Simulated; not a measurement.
# GaSb: stackings

This session works out how other stackings of the layers compare in energy and gap, starting from GaSb; the parent structure is relaxed first.

Method: DFT PBE, scalar-relativistic, plane waves, PAW.

2 further runs of the same task are left out: 1 that didn't finish, 1 set aside as unsound or not needed.

### Step 1. The structure to begin with

Symmetry: P6_3mc, No. 186, hexagonal system. Conventional cell: a = 4.326 Å, b = 4.326 Å, c = 7.064 Å, α = 90.00°, β = 90.00°, γ = 120.00°. Ga (site symmetry 3m) is surrounded by 4 Sb at 2.65 Å. Sb (site symmetry 3m) is surrounded by 4 Ga at 2.65 Å.

Coordinates:

```xyz
4
Lattice="4.3261 0.0000 0.0000 -2.1630 3.7465 0.0000 0.0000 0.0000 7.0645" Properties=species:S:1:pos:R:3 pbc="T T T"
Ga    0.0000    0.0000    0.0000
Sb    0.0000    0.0000    2.6492
Ga    0.0000    2.4977    3.5322
Sb    0.0000    2.4977    6.1814
```

The cell was made up by rule, so the compound may not exist in this form.

### Step 2. A first look at the start

Input file input.yaml:

```yaml
crystal:
  lattice:
    - [4.326079, 0.0, 0.0]
    - [-2.16304, 3.746495, 0.0]
    - [0.0, 0.0, 7.064458]
  atoms:
    - { symbol: Ga, position: [0.0, 0.0, 0.0] }
    - { symbol: Sb, position: [0.0, 0.0, 0.375] }
    - { symbol: Ga, position: [0.33333333, 0.66666667, 0.5] }
    - { symbol: Sb, position: [0.33333333, 0.66666667, 0.875] }
basis:
  ecutwfc: 420
kpoints:
  mp_grid: { grid: [6, 6, 4] }
hamiltonian:
  xc: pbe
scf:
  occupations: { method: gaussian, width: 0.1 }
output:
  forces: true
  stress: true
  eigenvalues: true
```

Launch:

```bash
> dft run input.yaml --threads 1 --pin off --max-ram 2560MiB --backend cpu --events-out ev --progress --plain --runs-dir out
```

Log, shortened:

```text
[...]
SCF converged after 7 iterations
Free energy (F): -20535.560812 eV
[...]
E sigma→0 (E₀):  -20535.560077 eV
Entropy (-TS):   -0.001469 eV (-0.367 meV/atom)
Fermi energy:    7.829273 eV
[...]
--- Forces (eV/Å), atoms counted from 1 ---
  atom   1  Ga     0.00000000    -0.00000000    -0.01431673
  atom   2  Sb     0.00000000    -0.00000000     0.01432337
  atom   3  Ga     0.00000000     0.00000000    -0.01431673
  atom   4  Sb    -0.00000000     0.00000000     0.01432337
[...]
--- Stress (GPa, compression-positive) ---
        2.068101      -0.000000       0.000000
       -0.000000       2.068101       0.000000
        0.000000      -0.000000       2.813731
  P = ⅓ Tr σ = 2.3166 GPa (23.166 kbar)
--- Band table (eV; the first three rows and the last of 21) ---
[...]
```

It took 7.7 s on 1 thread of Arm Neoverse V1, shared host; peak memory 0.34 GiB.

The probe gives pressure 2.3 GPa, largest force 0.01 eV/Å, gap on this mesh 0.06 eV. By this gap the next run takes a mesh of 12×12×6 and a smearing of 0.01 eV.

### Step 3. Full relaxation

Changes to input.yaml since step 2:

```diff
@@ -13,3 +13,3 @@
 kpoints:
-  mp_grid: { grid: [6, 6, 4] }
+  mp_grid: { grid: [12, 12, 6] }
 hamiltonian:
@@ -17,3 +17,3 @@
 scf:
-  occupations: { method: gaussian, width: 0.1 }
+  occupations: { method: gaussian, width: 0.01 }
 output:
@@ -22 +22,6 @@
   eigenvalues: true
+relax:
+  adjacent_minimum: "off"
+  f_tol: 0.005
+  max_steps: 80
+  cell: { stress_tol: 0.05 }
```

Launch:

```bash
> dft run input.yaml --threads 1 --pin off --max-ram 2560MiB --backend cpu --events-out ev --progress --plain --runs-dir out
```

Log:

```text
Warning: RAYON_NUM_THREADS=1 ignored (pool sized by the plan → 1); use --threads N
Engine: dft, aarch64-unknown-linux-gnu
Pseudopotentials: kind: paw
Pseudopotential: Ga, paw, valence charge 13, recommended cutoff 420 eV (normal), Ga.paw
Pseudopotential: Sb, paw, valence charge 15, recommended cutoff 420 eV (normal), Sb.paw
Functional definition: PBE
  parameter kappa = 0.804
  parameter beta = 0.06672455060314922
  exchange = pbe_x(kappa = kappa, mu = beta*pi^2/3)
  correlation = pbe_c(beta = beta)
Crystal: 4 atoms, lattice volume = 114.498 Å³
Basis set: ecut = 420 eV, 2249 PW (Γ), exchange–correlation on 60×60×96 points (8 copies of the dense FFT grid, shifted against one another)
Bands: 34, of which v1, the nominal top of the filled ones, is band 28 counted from 1 (27 counted from 0)
Symmetry: 12 space group operations
Space group: P63mc (ITA 186), of the structure as read, at distance tolerance 4.9e-5 Å
k-points: 76 of 864 (time reversal used)
Non-local potential: Ga, projectors of the file, l = 0: 2, l = 1: 2, l = 2: 3, l = 3: 1
Non-local potential: Sb, projectors of the file, l = 0: 2, l = 1: 2, l = 2: 2, l = 3: 2
PAW form: soft (Blöchl's): semilocal exchange-correlation on the pseudo side does not see the compensation charge
PAW one-centre angular grid: Ga, 590 points (default); XC on 64 Gauss nodes
PAW one-centre angular grid: Sb, 590 points (default); XC on 64 Gauss nodes
Initial density: superposition of atomic densities (neutral atoms: chi_scale 0, normalization atom), corrected by the library's trained network
Initial wavefunctions: pseudopotential atomic-orbital guess
Functional: x = pbe(κ = 0.804, μ = 0.2195149727645171), c = pbe(β = 0.06672455060314922)
SCF iter   1: F=—  HF=-20535.592438 eV  |F-HF|=—  |Δ(HF+E_count)|=         —  Δρ=1.17e-3  dr2=1.95e-3  ethr=1.77e-3  ⟨swp⟩=6.9  Hψ=10923  notcnv=0
preconditioner: auto → Resta (q_TF=auto, 2.422 Å⁻¹)  ε∞=3.3  [insulator: Δε(μ)=0.053 eV  Ē_g=13.837 eV  σ=0.010 eV  W_gap=1.00  n_scr=22 (ndim 8)  ℏωp=20.8 eV  f_vac=0.084  D(μ)=0.00/eV (n_scr^D=0)  ε∞_Penn≈3.3]
SCF iter   2: F=—  HF=-20535.589437 eV  |F-HF|=—  |Δ(HF+E_count)|=   3.00e-3  Δρ=6.94e-4  dr2=8.23e-4  ethr=3.47e-6  ⟨swp⟩=2.3  Hψ=5684  notcnv=0  defer=106
SCF iter   3: F=—  HF=-20535.589472 eV  |F-HF|=—  |Δ(HF+E_count)|=   3.41e-5  Δρ=3.33e-4  dr2=1.88e-4  ethr=1.47e-6  ⟨swp⟩=2.0  Hψ=4196  notcnv=0  defer=106
SCF iter   4: F=—  HF=-20535.589581 eV  |F-HF|=—  |Δ(HF+E_count)|=   1.10e-4  Δρ=1.67e-4  dr2=2.87e-5  ethr=3.36e-7  ⟨swp⟩=3.0  Hψ=5197  notcnv=0  defer=106
SCF iter   5: F=—  HF=-20535.589567 eV  |F-HF|=—  |Δ(HF+E_count)|=   1.42e-5  Δρ=5.37e-5  dr2=3.67e-6  ethr=5.13e-8  ⟨swp⟩=2.0  Hψ=4606  notcnv=0  defer=106
SCF iter   6: F=—  HF=-20535.589572 eV  |F-HF|=—  |Δ(HF+E_count)|=   4.81e-6  Δρ=1.13e-5  dr2=1.72e-7  ethr=6.55e-9  ⟨swp⟩=2.0  Hψ=3846  notcnv=0  defer=106
SCF iter   7: F=-20535.589572 eV  HF=-20535.589572 eV  |F-HF|=2.38e-9  |Δ(HF+E_count)|=   3.31e-7  Δρ=3.43e-6  dr2=1.31e-8  ethr=1.79e-10  ⟨swp⟩=9.0  Hψ=11020  notcnv=0
SCF 1 converged in 7 iterations: F = -20535.589572 eV  dr2 = 1.31e-8
relax step   1: F+E_penalty+E_count = -20535.58957231 eV  Δ(F+E_penalty+E_count) = +0.000e0 eV  max|allowed force component| = 1.964e-2 eV/Å  Δτ_max = 0.0000 Å  P = +2.274 GPa  Ω = 114.498 Å³  (7 SCF iters, dr2 threshold 1.00e-7 eV, accepted)
Crystal: 4 atoms, lattice volume = 121.890 Å³
Basis set: ecut = 420 eV, 2419 PW (Γ), exchange–correlation on 60×60×96 points (8 copies of the dense FFT grid, shifted against one another)
Initial density: handed on by an earlier stage of this run
Initial wavefunctions: those handed on with the density
iter 1 solved again at ethr=1.08e-5 eV; its pass at ethr=3.10e-3 eV (dr2=6.06e-3 eV) is discarded
SCF iter   1: F=—  HF=-20535.620411 eV  |F-HF|=—  |Δ(HF+E_count)|=         —  Δρ=2.11e-3  dr2=6.21e-3  ethr=1.08e-5  ⟨swp⟩=2.9  Hψ=15294  notcnv=0
preconditioner: auto → Kerker (q_TF=auto, 2.397 Å⁻¹)  [metal: Δε(μ)=0.000 eV  Ē_g=13.581 eV  σ=0.010 eV  W_gap=0.00  n_scr=34 (ndim 8)  ℏωp=20.2 eV  f_vac=0.107  D(μ)=0.26/eV (n_scr^D=0)]
SCF iter   2: F=—  HF=-20535.620396 eV  |F-HF|=—  |Δ(HF+E_count)|=   1.57e-5  Δρ=1.41e-3  dr2=3.40e-3  ethr=1.08e-5  ⟨swp⟩=1.1  Hψ=2591  notcnv=0
SCF iter   3: F=—  HF=-20535.620572 eV  |F-HF|=—  |Δ(HF+E_count)|=   1.77e-4  Δρ=3.29e-4  dr2=3.17e-4  ethr=6.08e-6  ⟨swp⟩=2.0  Hψ=3505  notcnv=0
SCF iter   4: F=—  HF=-20535.620861 eV  |F-HF|=—  |Δ(HF+E_count)|=   2.89e-4  Δρ=1.69e-4  dr2=5.90e-5  ethr=5.67e-7  ⟨swp⟩=2.0  Hψ=4393  notcnv=0
SCF iter   5: F=—  HF=-20535.620888 eV  |F-HF|=—  |Δ(HF+E_count)|=   2.69e-5  Δρ=1.06e-4  dr2=1.37e-5  ethr=1.05e-7  ⟨swp⟩=2.0  Hψ=3976  notcnv=0
SCF iter   6: F=—  HF=-20535.620911 eV  |F-HF|=—  |Δ(HF+E_count)|=   2.25e-5  Δρ=3.37e-5  dr2=2.42e-6  ethr=2.44e-8  ⟨swp⟩=2.0  Hψ=3965  notcnv=0
SCF iter   7: F=-20535.620918 eV  HF=-20535.620918 eV  |F-HF|=7.30e-7  |Δ(HF+E_count)|=   7.06e-6  Δρ=1.22e-5  dr2=3.47e-7  ethr=7.14e-10  ⟨swp⟩=4.1  Hψ=11904  notcnv=0
SCF 2 converged in 7 iterations: F = -20535.620918 eV  dr2 = 3.47e-7
relax step   2: F+E_penalty+E_count = -20535.62091848 eV  Δ(F+E_penalty+E_count) = -3.135e-2 eV  max|allowed force component| = 4.499e-2 eV/Å  Δτ_max = 0.0092 Å  P = -0.721 GPa  Ω = 121.890 Å³  energy of the carried Pulay correction = -1.600e-3 eV  (7 SCF iters, dr2 threshold 4.00e-7 eV, accepted)
Crystal: 4 atoms, lattice volume = 120.141 Å³
Basis set: ecut = 420 eV, 2335 PW (Γ), exchange–correlation on 60×60×96 points (8 copies of the dense FFT grid, shifted against one another)
iter 1 solved again at ethr=1.02e-6 eV; its pass at ethr=3.10e-3 eV (dr2=5.73e-4 eV) is discarded
SCF iter   1: F=—  HF=-20535.627082 eV  |F-HF|=—  |Δ(HF+E_count)|=         —  Δρ=8.35e-4  dr2=6.10e-4  ethr=1.02e-6  ⟨swp⟩=2.6  Hψ=14830  notcnv=0
preconditioner: auto → Kerker (q_TF=auto, 2.402 Å⁻¹)  [metal: Δε(μ)=0.000 eV  Ē_g=13.650 eV  σ=0.010 eV  W_gap=0.00  n_scr=34 (ndim 8)  ℏωp=20.3 eV  f_vac=0.088  D(μ)=0.26/eV (n_scr^D=0)]
SCF iter   2: F=—  HF=-20535.627031 eV  |F-HF|=—  |Δ(HF+E_count)|=   5.09e-5  Δρ=5.02e-4  dr2=3.07e-4  ethr=1.02e-6  ⟨swp⟩=1.0  Hψ=2584  notcnv=0
SCF iter   3: F=—  HF=-20535.626985 eV  |F-HF|=—  |Δ(HF+E_count)|=   4.61e-5  Δρ=1.07e-4  dr2=2.24e-5  ethr=5.48e-7  ⟨swp⟩=2.0  Hψ=3130  notcnv=0
SCF iter   4: F=—  HF=-20535.626996 eV  |F-HF|=—  |Δ(HF+E_count)|=   1.08e-5  Δρ=4.19e-5  dr2=3.75e-6  ethr=4.01e-8  ⟨swp⟩=2.0  Hψ=3846  notcnv=0
SCF iter   5: F=—  HF=-20535.627000 eV  |F-HF|=—  |Δ(HF+E_count)|=   4.04e-6  Δρ=3.18e-5  dr2=1.43e-6  ethr=6.70e-9  ⟨swp⟩=2.0  Hψ=3953  notcnv=0
SCF iter   6: F=-20535.627000 eV  HF=-20535.627000 eV  |F-HF|=2.99e-7  |Δ(HF+E_count)|=   1.94e-8  Δρ=9.27e-6  dr2=1.69e-7  ethr=7.14e-10  ⟨swp⟩=3.1  Hψ=10348  notcnv=0
SCF 3 converged in 6 iterations: F = -20535.627000 eV  dr2 = 1.69e-7
relax step   3: F+E_penalty+E_count = -20535.62700047 eV  Δ(F+E_penalty+E_count) = -6.082e-3 eV  max|allowed force component| = 2.476e-2 eV/Å  Δτ_max = 0.0085 Å  P = -0.093 GPa  Ω = 120.141 Å³  energy of the carried Pulay correction = -1.231e-3 eV  (6 SCF iters, dr2 threshold 4.00e-7 eV, accepted)
Crystal: 4 atoms, lattice volume = 119.877 Å³
iter 1 solved again at ethr=6.53e-8 eV; its pass at ethr=3.10e-3 eV (dr2=3.66e-5 eV) is discarded
SCF iter   1: F=—  HF=-20535.627301 eV  |F-HF|=—  |Δ(HF+E_count)|=         —  Δρ=2.22e-4  dr2=3.21e-5  ethr=6.53e-8  ⟨swp⟩=3.0  Hψ=13536  notcnv=0
preconditioner: auto → Kerker (q_TF=auto, 2.403 Å⁻¹)  [metal: Δε(μ)=0.000 eV  Ē_g=13.655 eV  σ=0.010 eV  W_gap=0.00  n_scr=34 (ndim 8)  ℏωp=20.3 eV  f_vac=0.090  D(μ)=0.26/eV (n_scr^D=0)]
SCF iter   2: F=—  HF=-20535.627289 eV  |F-HF|=—  |Δ(HF+E_count)|=   1.18e-5  Δρ=1.26e-4  dr2=1.49e-5  ethr=5.73e-8  ⟨swp⟩=1.0  Hψ=2584  notcnv=0
SCF iter   3: F=—  HF=-20535.627287 eV  |F-HF|=—  |Δ(HF+E_count)|=   1.98e-6  Δρ=2.33e-5  dr2=1.17e-6  ethr=2.66e-8  ⟨swp⟩=2.0  Hψ=3128  notcnv=0
SCF iter   4: F=—  HF=-20535.627288 eV  |F-HF|=—  |Δ(HF+E_count)|=   4.29e-7  Δρ=8.43e-6  dr2=1.65e-7  ethr=2.09e-9  ⟨swp⟩=2.4  Hψ=3882  notcnv=0
SCF iter   5: F=—  HF=-20535.627288 eV  |F-HF|=—  |Δ(HF+E_count)|=   1.92e-7  Δρ=6.75e-6  dr2=4.48e-8  ethr=6.84e-11  ⟨swp⟩=5.4  Hψ=11104  notcnv=0
SCF iter   6: F=-20535.627288 eV  HF=-20535.627288 eV  |F-HF|=1.15e-8  |Δ(HF+E_count)|=   1.74e-8  Δρ=1.96e-6  dr2=7.21e-9  ethr=6.84e-11  ⟨swp⟩=5.8  Hψ=10405  notcnv=0
SCF 4 converged in 6 iterations: F = -20535.627288 eV  dr2 = 7.21e-9
relax step   4: F+E_penalty+E_count = -20535.62728804 eV  Δ(F+E_penalty+E_count) = -2.876e-4 eV  max|allowed force component| = 8.466e-4 eV/Å  Δτ_max = 0.0026 Å  P = +0.001 GPa  Ω = 119.877 Å³  energy of the carried Pulay correction = -1.174e-3 eV  (6 SCF iters, dr2 threshold 3.83e-8 eV, accepted)
Basis set: ecut = 420 eV, 2335 PW (Γ), exchange–correlation on 60×60×100 points (8 copies of the dense FFT grid, shifted against one another)
Initial wavefunctions: pseudopotential atomic-orbital guess (no wavefunctions were taken with the density)
iter 1 solved again at ethr=4.76e-7 eV; its pass at ethr=3.10e-3 eV (dr2=2.66e-4 eV) is discarded
SCF iter   1: F=—  HF=-20535.620492 eV  |F-HF|=—  |Δ(HF+E_count)|=         —  Δρ=4.72e-4  dr2=8.65e-6  ethr=4.76e-7  ⟨swp⟩=3.2  Hψ=17182  notcnv=0
preconditioner: auto → Kerker (q_TF=auto, 2.403 Å⁻¹)  [metal: Δε(μ)=0.000 eV  Ē_g=13.656 eV  σ=0.010 eV  W_gap=0.00  n_scr=34 (ndim 8)  ℏωp=20.3 eV  f_vac=0.091  D(μ)=0.26/eV (n_scr^D=0)]
SCF iter   2: F=—  HF=-20535.626324 eV  |F-HF|=—  |Δ(HF+E_count)|=   5.83e-3  Δρ=2.41e-4  dr2=2.14e-6  ethr=1.54e-8  ⟨swp⟩=2.7  Hψ=4423  notcnv=0
SCF iter   3: F=—  HF=-20535.628306 eV  |F-HF|=—  |Δ(HF+E_count)|=   1.98e-3  Δρ=4.13e-5  dr2=9.92e-8  ethr=3.82e-9  ⟨swp⟩=2.6  Hψ=4283  notcnv=0
SCF iter   4: F=—  HF=-20535.628365 eV  |F-HF|=—  |Δ(HF+E_count)|=   5.84e-5  Δρ=7.25e-6  dr2=4.44e-8  ethr=1.77e-10  ⟨swp⟩=2.0  Hψ=3953  notcnv=0
SCF iter   5: F=—  HF=-20535.628365 eV  |F-HF|=—  |Δ(HF+E_count)|=   6.45e-7  Δρ=2.84e-6  dr2=1.70e-8  ethr=7.92e-11  ⟨swp⟩=2.0  Hψ=3807  notcnv=0
SCF iter   6: F=—  HF=-20535.628365 eV  |F-HF|=—  |Δ(HF+E_count)|=   5.94e-8  Δρ=1.53e-6  dr2=6.94e-9  ethr=3.03e-11  ⟨swp⟩=2.4  Hψ=3408  notcnv=0
SCF iter   7: F=—  HF=-20535.628365 eV  |F-HF|=—  |Δ(HF+E_count)|=   1.70e-8  Δρ=6.54e-7  dr2=1.47e-9  ethr=1.24e-11  ⟨swp⟩=2.0  Hψ=3165  notcnv=0
SCF iter   8: F=—  HF=-20535.628365 eV  |F-HF|=—  |Δ(HF+E_count)|=   1.56e-9  Δρ=2.61e-7  dr2=2.36e-10  ethr=2.62e-12  ⟨swp⟩=2.0  Hψ=3193  notcnv=0
SCF iter   9: F=-20535.628365 eV  HF=-20535.628365 eV  |F-HF|=3.64e-12  |Δ(HF+E_count)|=  3.13e-10  Δρ=7.18e-8  dr2=1.55e-11  ethr=1.00e-12  ⟨swp⟩=3.8  Hψ=9686  notcnv=0
SCF 5 converged in 9 iterations: F = -20535.628365 eV  dr2 = 1.55e-11
relax step   5: F+E_penalty+E_count = -20535.62836544 eV  Δ(F+E_penalty+E_count) = -1.077e-3 eV  max|allowed force component| = 8.475e-4 eV/Å  Δτ_max = 0.0000 Å  P = -0.005 GPa  Ω = 119.877 Å³  stress off target by 5.03e-3 GPa  SCF on the basis re-selected at this cell (its energy is not comparable with the rows above)  (9 SCF iters)
basis re-selected at this cell: Δ(F+E_penalty+E_count) = -1.077e-3 eV, ΔP = -0.006 GPa vs the last step (what re-selecting the basis moved, of the pressure what is left beyond the Pulay correction that the steps carried, after the strain that the cell walked since its last selection, with what the two solves' SCF thresholds leave and, on support functions, any second-order correction that the steps lacked; it is no measure of the basis error at this ecutwfc). The dense FFT grid was sized anew with the basis: this SCF ran on 30×30×50 points, the steps before it on 30×30×48, so part of this shift can come from that change (see relax.cell in the input reference). This SCF's stress stands 5.03e-3 GPa from its target on what of the cell is left free (relax.cell.stress_tol is 5.00e-2 GPa) and its largest allowed force component is 8.47e-4 eV/Å (relax.f_tol is 5.00e-3 eV/Å): within both
SCF converged after 9 iterations
Free energy (F): -20535.628365 eV
Harris-Foulkes:  -20535.628365 eV  (|F-HF|=3.64e-12)
Internal energy: -20535.628352 eV  (E = F + TS)
E sigma→0 (E₀):  -20535.628359 eV
Entropy (-TS):   -0.000013 eV (-0.003 meV/atom)
Fermi energy:    7.221528 eV
--- Per-component energies (eV) ---
  E_band       = -549.353018
  E_kinetic    = 644.038281
  E_local      = -7963.004384  (includes V_loc(G=0)·N_el)
  E_nonlocal   = 1574.149802
  E_hartree    = 3657.957743
  E_xc         = -413.662452
  E_vxc        = -306.587239  (∫ρ·V_xc dr)
  E_paw        = -13129.614669  (= ΣΔE_a)
  E_vpaw       = -1813.864447  (= ΣTr[D̂ρ^β])
  E_aug_tail   = -0.000251  (compensation charges beyond the density's cutoff)
  E_ewald      = -4905.492422
  E_smearing   = -0.000013  (= −TS)
  E_closure    = -0.000000  (closes the sum)
  Σ components = -20535.628365   (vs F -20535.628365, Δ=0.00e0)
--- Forces (eV/Å), atoms counted from 1 ---
  atom   1  Ga    -0.00000000     0.00000000    -0.00084751
  atom   2  Sb     0.00000000     0.00000000     0.00084749
  atom   3  Ga     0.00000000    -0.00000000    -0.00084751
  atom   4  Sb     0.00000000    -0.00000000     0.00084749
  max |Σ_I F_I| component: 4.04e-8 eV/Å
--- Stress (GPa, compression-positive) ---
       -0.005025       0.000000       0.000000
        0.000000      -0.005025       0.000000
        0.000000       0.000000      -0.005028
  P = ⅓ Tr σ = -0.0050 GPa (-0.050 kbar)
--- Band table (eV; the first three rows and the last of 76) ---
  k-point 0: bands = ["-21.5667", "-21.5662", "-21.5641", "-21.5641", "-21.5630", "-21.5630", "-21.5498", "-21.5498", "-21.5480", "-21.5480", "-7.8233", "-7.8004", "-7.7992", "-7.7992", "-7.7920", "-7.7920", "-7.7599", "-7.7599", "-7.7565", "-7.7565", "-4.0496", "-2.5563", "0.9866", "6.0306", "6.0306", "6.8836", "7.0769", "7.2215", "7.2215", "7.2926", "9.7836", "9.7836", "10.1168", "11.5461"]
  k-point 1: bands = ["-21.5667", "-21.5662", "-21.5640", "-21.5640", "-21.5631", "-21.5631", "-21.5497", "-21.5497", "-21.5481", "-21.5481", "-7.8218", "-7.8019", "-7.7988", "-7.7988", "-7.7925", "-7.7925", "-7.7596", "-7.7596", "-7.7567", "-7.7567", "-3.9826", "-2.7224", "1.2928", "5.6750", "6.0900", "6.0900", "7.1065", "7.1065", "7.3674", "8.0242", "9.9023", "9.9023", "10.1500", "11.3920"]
  k-point 2: bands = ["-21.5666", "-21.5663", "-21.5638", "-21.5638", "-21.5633", "-21.5633", "-21.5494", "-21.5494", "-21.5485", "-21.5485", "-7.8176", "-7.8061", "-7.7976", "-7.7976", "-7.7940", "-7.7940", "-7.7589", "-7.7589", "-7.7572", "-7.7572", "-3.7860", "-3.0896", "2.0757", "4.3661", "6.2619", "6.2619", "6.8337", "6.8337", "7.5856", "8.2326", "10.2032", "10.2032", "10.8492", "11.0267"]
  k-point 75: bands = ["-21.5654", "-21.5654", "-21.5623", "-21.5623", "-21.5621", "-21.5621", "-21.5483", "-21.5483", "-21.5482", "-21.5482", "-7.8310", "-7.8310", "-7.7855", "-7.7855", "-7.7852", "-7.7852", "-7.7600", "-7.7600", "-7.7597", "-7.7597", "-1.9584", "-1.9584", "0.7244", "0.7244", "3.8141", "3.8141", "5.5796", "5.5796", "8.5671", "8.5671", "11.2464", "11.2464", "12.3966", "12.3966"]
--- Relaxed structure (4 steps of the walk, 4 accepted, 1 SCFs on fresh bases) ---
  F+E_penalty+E_count = -20535.62836544 eV   max|allowed force component| = 8.475e-4 eV/Å   (the final SCF, on the basis selected at the relaxed cell)
  cell:  # Å, volume = 119.8766 Å³
    - [4.378621791261166, 2.9218123830655166e-7, 6.86324577205412e-34]
    - [-2.189311148666958, 3.7919975587056745, 1.0261776064882817e-34]
    - [7.471715587108086e-34, -2.801916953318682e-34, 7.219861755779509]
  atoms:
    - { symbol: Ga, position: [3.2381505022763835e-17, -2.312964641528915e-17, 0.00047641301516596535] }
    - { symbol: Sb, position: [3.2381505022763835e-17, -2.3129646415289146e-17, 0.374523586984834] }
    - { symbol: Ga, position: [0.33333333333333337, 0.6666666666666666, 0.5004764130151661] }
    - { symbol: Sb, position: [0.33333333333333337, 0.6666666666666666, 0.8745235869848341] }
```

Run time: 3 min. Hardware: 1 thread of Arm Neoverse V1, shared host; peak memory 0.51 GiB.

The steps of the relaxation:

```csv
step,energy from step 1 (eV/cell),largest force component (eV/Å),pressure (GPa),volume (Å³)
1,0.0000,0.0196,2.27,114.50
2,-0.0313,0.0450,-0.72,121.89
3,-0.0374,0.0248,-0.09,120.14
4,-0.0377,0.0008,0.00,119.88
5,-0.0388,0.0008,-0.01,119.88
```

Step 1 is the start. Step 5 repeats the geometry before it on a plane-wave basis chosen anew for that cell, so its energy need not be comparable with the rows above.

|  | before | after | change |
| --- | --- | --- | --- |
| a (Å) | 4.326 | 4.379 | +1.2 % |
| b (Å) | 4.326 | 4.379 | +1.2 % |
| c (Å) | 7.064 | 7.220 | +2.2 % |
| volume (Å³/atom) | 28.62 | 29.97 | +4.7 % |
| shortest distance (Å) | 2.649 | 2.687 | +1.4 % |
| space group (0.01 Å) | P6_3mc | P6_3mc | same |

The run keeps the 12 symmetry operations of the start, so it could not have lowered the symmetry.

(Continued in part 2 of 4.)
